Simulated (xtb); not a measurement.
# CH7BN2 (SMILES CNBN) at GFN2-xTB

What is the vertical ionisation energy of CH7BN2 at GFN2-xTB? 

Program for the calculation: xtb 6.7.1.

1 further run of the same task is left out (set aside as unsound or not needed).

## 1. The system as given

CH7BN2: 11 atoms, total charge 0, spin state singlet. As SMILES, `CNBN`. The shape was relaxed beforehand at GFN2-xTB. This is one conformer, not always the lowest.

Bond lengths: C1–N2 1.440 Å, N2–B3 1.401 Å, B3–N4 1.403 Å, C1–H5 1.096 Å, C1–H6 1.096 Å, C1–H7 1.088 Å, N2–H8 1.009 Å, B3–H9 1.172 Å, N4–H10 1.005 Å, N4–H11 1.003 Å. Some angles: C1–N2–B3 127.3°, N2–B3–N4 120.1°, C1–N2–H8 112.7°, B3–N2–H8 120.1°, N2–C1–H5 111.4°, N2–C1–H6 111.4°, N2–C1–H7 109.0°, N2–B3–H9 120.1°, N4–B3–H9 119.8°, B3–N4–H10 123.6°.

## 2. Energy and gradient at GFN2-xTB

mol.xyz reads:

```xyz
11

C     -0.96948000     1.40800000     0.24256000
N     -0.49045000     0.09348000    -0.09988000
B      0.80372000    -0.41117000     0.07897000
N      1.10973000    -1.72223000    -0.31758000
H     -1.33072000     1.94530000    -0.64200000
H     -1.78994000     1.35873000     0.96766000
H     -0.15503000     1.97848000     0.68288000
H     -1.20592000    -0.48538000    -0.51414000
H      1.63485000     0.26021000     0.56107000
H      0.44183000    -2.34711000    -0.73368000
H      2.01673000    -2.13530000    -0.20516000
```

The run is started by

```sh
$ xtb mol.xyz --grad --json --gfn 2 > xtb.out
```

The log of the run:

```text
* xtb version 6.7.1
[...]
          :  # basis functions                  23          :
[...]
          :  # electrons                        24          :
[...]
          :  Hamiltonian                  GFN2-xTB          :
[...]
          :  net charge                          0          :
          :  unpaired electrons                  0          :
[...]
   *** convergence criteria satisfied after 10 iterations ***
[...]
         ::                     SUMMARY                     ::
         :::::::::::::::::::::::::::::::::::::::::::::::::::::
         :: total energy             -12.831402860889 Eh    ::
         :: gradient norm              0.000465102716 Eh/a0 ::
         :: HOMO-LUMO gap              6.295203117110 eV    ::
         ::.................................................::
         :: SCC energy               -13.003627132998 Eh    ::
         :: -> isotropic ES            0.042212786393 Eh    ::
         :: -> anisotropic ES          0.008798295165 Eh    ::
         :: -> anisotropic XC          0.006986495169 Eh    ::
         :: -> dispersion             -0.004370458514 Eh    ::
         :: repulsion energy           0.172224272109 Eh    ::
         :: add. restraining           0.000000000000 Eh    ::
         :: total charge              -0.000000000000 e     ::
         :::::::::::::::::::::::::::::::::::::::::::::::::::::
[...]
        12        2.0000           -0.3470726              -9.4443 (HOMO)
        13                         -0.1157282              -3.1491 (LUMO)
[...]
     #   Z          covCN         q      C6AA      α(0)
     1   6          3.683    -0.030    21.321     6.612
     2   7          2.609    -0.262    26.795     7.688
     3   5          2.621     0.256    17.965     7.169
     4   7          2.562    -0.358    29.259     8.033
     5   1          0.924     0.027     2.636     2.539
     6   1          0.924     0.027     2.635     2.538
     7   1          0.925     0.046     2.373     2.409
     8   1          0.860     0.134     1.515     1.928
     9   1          0.938    -0.124     6.472     3.977
    10   1          0.860     0.139     1.477     1.904
    11   1          0.861     0.146     1.430     1.873
[...]
     #   Z sym  total        # sym  WBO       # sym  WBO       # sym  WBO
 ---------------------------------------------------------------------------
     1   6      3.986 --     2      1.031     7      0.984     6      0.979
                             5      0.979
     2   7      3.345 --     3      1.266     1      1.031     8      0.958
     3   5      3.514 --     2      1.266     4      1.262     9      0.953
     4   7      3.274 --     3      1.262    11      0.967    10      0.966
     5   1      0.999 --     1      0.979
     6   1      0.999 --     1      0.979
     7   1      0.998 --     1      0.984
     8   1      0.982 --     2      0.958
     9   1      0.985 --     3      0.953
    10   1      0.981 --     4      0.966
    11   1      0.979 --     4      0.967
 ---------------------------------------------------------------------------
[...]
molecular dipole:
                 x           y           z       tot (Debye)
 q only:       -0.252      -0.211      -0.146
   full:       -0.404      -0.409      -0.260       1.605
molecular quadrupole (traceless):
[...]
          | TOTAL ENERGY              -12.831402860889 Eh   |
          | GRADIENT NORM               0.000465102716 Eh/α |
          | HOMO-LUMO GAP               6.295203117110 eV   |
           -------------------------------------------------
[...]
```

Standard error:

```text
normal termination of xtb
```

It took 0.026 s on 1 thread of Arm Neoverse V1, shared host.

## 3. The doublet cation: the charge distribution at GFN2-xTB

.CHRG reads:

```
1
```

.UHF reads:

```
1
```

geo.gen reads:

```
11 C
 C N B H
   1  1     -0.96948000      1.40800000      0.24256000
   2  2     -0.49045000      0.09348000     -0.09988000
   3  3      0.80372000     -0.41117000      0.07897000
   4  2      1.10973000     -1.72223000     -0.31758000
   5  4     -1.33072000      1.94530000     -0.64200000
   6  4     -1.78994000      1.35873000      0.96766000
   7  4     -0.15503000      1.97848000      0.68288000
   8  4     -1.20592000     -0.48538000     -0.51414000
   9  4      1.63485000      0.26021000      0.56107000
  10  4      0.44183000     -2.34711000     -0.73368000
  11  4      2.01673000     -2.13530000     -0.20516000
```

The run is started by

```sh
$ xtb geo.gen -v --norestart --gfn 2 --lmo > xtb.out 2> xtb.err
```

The log of the run:

```text
* xtb version 6.7.1
[...]
          :  # basis functions                  23          :
[...]
          :  # electrons                        23          :
[...]
          :  Hamiltonian                  GFN2-xTB          :
[...]
          :  net charge                          1          :
          :  unpaired electrons                  1          :
[...]
   *** convergence criteria satisfied after 12 iterations ***
[...]
         ::                     SUMMARY                     ::
         :::::::::::::::::::::::::::::::::::::::::::::::::::::
         :: total energy             -12.351526628684 Eh    ::
         :: gradient norm              0.056153013866 Eh/a0 ::
         :: HOMO-LUMO gap              6.689349419913 eV    ::
         ::.................................................::
         :: HOMO orbital eigv.       -16.534552075096 eV    ::
         :: LUMO orbital eigv.        -9.845202655183 eV    ::
         ::.................................................::
         :: SCC energy               -12.523750900793 Eh    ::
         :: -> isotropic ES            0.113568424388 Eh    ::
         :: -> anisotropic ES         -0.011071915684 Eh    ::
         :: -> anisotropic XC          0.012372617597 Eh    ::
         :: -> dispersion             -0.003385648195 Eh    ::
         :: repulsion energy           0.172224272109 Eh    ::
         :: add. restraining           0.000000000000 Eh    ::
         :: total charge               1.000000000000 e     ::
[...]
        12        1.0011           -0.6076336             -16.5346 (HOMO)
        13                         -0.3618045              -9.8452 (LUMO)
[...]
     #   Z          covCN         q      C6AA      α(0)
     1   6          3.683    -0.080    22.240     6.753
     2   7          2.609    -0.073    22.668     7.071
     3   5          2.621     0.246    18.109     7.198
     4   7          2.562    -0.213    25.671     7.525
     5   1          0.924     0.165     1.292     1.778
     6   1          0.924     0.165     1.295     1.779
     7   1          0.925     0.125     1.574     1.962
     8   1          0.860     0.219     1.013     1.577
     9   1          0.938    -0.013     3.290     2.836
    10   1          0.860     0.220     1.009     1.574
    11   1          0.861     0.238     0.931     1.511
[...]
     #   Z sym  total        # sym  WBO       # sym  WBO       # sym  WBO
 ---------------------------------------------------------------------------
     1   6      3.941 --     2      1.154     7      0.970     6      0.873
                             5      0.872
     2   7      3.494 --     1      1.154     3      1.149     8      0.925
                             4      0.174
     3   5      3.446 --     4      1.302     2      1.149     9      0.966
     4   7      3.488 --     3      1.302    10      0.935    11      0.932
                             2      0.174
     5   1      0.967 --     1      0.872
     6   1      0.968 --     1      0.873
     7   1      0.984 --     1      0.970
     8   1      0.952 --     2      0.925
     9   1      0.999 --     3      0.966
    10   1      0.951 --     4      0.935
[...]
molecular dipole:
                 x           y           z       tot (Debye)
 q only:       -0.320      -0.367      -0.220
   full:       -0.573      -0.626      -0.385       2.369
molecular quadrupole (traceless):
[...]
          | TOTAL ENERGY              -12.351526628684 Eh   |
          | GRADIENT NORM               0.056153013866 Eh/α |
          | HOMO-LUMO GAP               6.689349419913 eV   |
           -------------------------------------------------
[...]
```

Standard error:

```text
normal termination of xtb
```

It also wrote xtblmoinfo:

```text
11
 6       -1.8320516833        2.6607343835        0.4583719688 -0.7968546668E-01
 7       -0.9268161778        0.1766515981       -0.1887458453 -0.7277850935E-01
 5        1.5188106809       -0.7769986907        0.1492316721  0.2457758860E+00
 7        2.0970857723       -3.2545430236       -0.6001392227 -0.2132209493E+00
 1       -2.5146963486        3.6760842302       -1.2132041720  0.1654480449E+00
 1       -3.3824963795        2.5676275773        1.8286123818  0.1650490989E+00
 1       -0.2929642411        3.7387853430        1.2904561760  0.1249444666E+00
 1       -2.2788585282       -0.9172352664       -0.9715837897  0.2192350902E+00
 1        3.0894187548        0.4917256349        1.0602686367 -0.1295248104E-01
 1        0.8349376936       -4.4353950844       -1.3864542631  0.2200748305E+00
 1        3.8110673673       -4.0351321939       -0.3876962117  0.2381099893E+00
   12    0.93190193   -0.36180454   -0.60763361  -12.52375179
 1       -1.3212484121        1.2725820541        0.0983364731
 1       -1.7079228163       -0.4577143192       -0.6418863535
 1        1.3570268154       -3.9318804741       -1.0560200214
 1        3.0834949017       -3.6951847076       -0.4755753875
 1       -2.8130812645        2.5781512260        1.3285526037
 1       -2.2583661079        3.2866892815       -0.6157121062
 3       -0.2332735509        0.1447742134       -0.5640228391
 3       -0.4963725507       -0.1909079105        0.3577248454
 1       -0.8653616905        3.3326640129        0.9791070819
 3        1.8188084364       -2.8261852264        0.0460896567
 3        2.0875623226       -2.4887907505       -0.8920253515
 1        2.6572477818        0.1491893828        0.8118709326
  0.094482  0.430813  0.002694  0.330204  0.071244  0.070554  0.000001  0.000001  0.000006  0.000001
  0.000000
 -0.000133  0.095802  0.780608  0.114332  0.004737  0.004651  0.000000  0.000000  0.000000  0.000001
  0.000004
```

It took 0.026 s on 1 thread of Arm Neoverse V1, shared host.

Atomic charges (e):

```
atom  Mulliken
  C1    -0.080
  N2    -0.073
  B3    +0.246
  N4    -0.213
  H5    +0.165
  H6    +0.165
  H7    +0.125
  H8    +0.219
  H9    -0.013
 H10    +0.220
 H11    +0.238
```

## 4. Outcome

At GFN2-xTB:

| quantity | value |
| --- | --- |
| singlet CH7BN2: total energy | -12.83140 Eh |
| singlet CH7BN2: dipole moment | 1.60 D |
| singlet CH7BN2: HOMO energy | -9.44 eV |
| singlet CH7BN2: LUMO energy | -3.15 eV |
| singlet CH7BN2: HOMO–LUMO gap | 6.30 eV |
| singlet CH7BN2: dispersion energy | -11.47 kJ/mol |
| singlet CH7BN2: largest force on an atom | 0.014 eV/Å |
| singlet CH7BN2: mean polarisability (D4 model) | 46.7 bohr³ |
| doublet cation: total energy | -12.35153 Eh |
| doublet cation: HOMO energy (partly filled) | -16.53 eV |
| doublet cation: LUMO energy | -9.85 eV |
| doublet cation: dispersion energy | -8.89 kJ/mol |
| doublet cation: mean polarisability (D4 model) | 41.6 bohr³ |
| vertical ionisation energy (to the doublet cation) | 13.058 eV |

In words: The vertical ionisation energy comes to 13.06 eV (1260 kJ/mol). No empirical shift is applied, and without it xTB methods put this difference several eV too high. Mulliken charges (singlet CH7BN2) run from -0.36 on N4 to +0.26 on B3. Mulliken charges (doublet cation) run from -0.21 on N4 to +0.25 on B3.
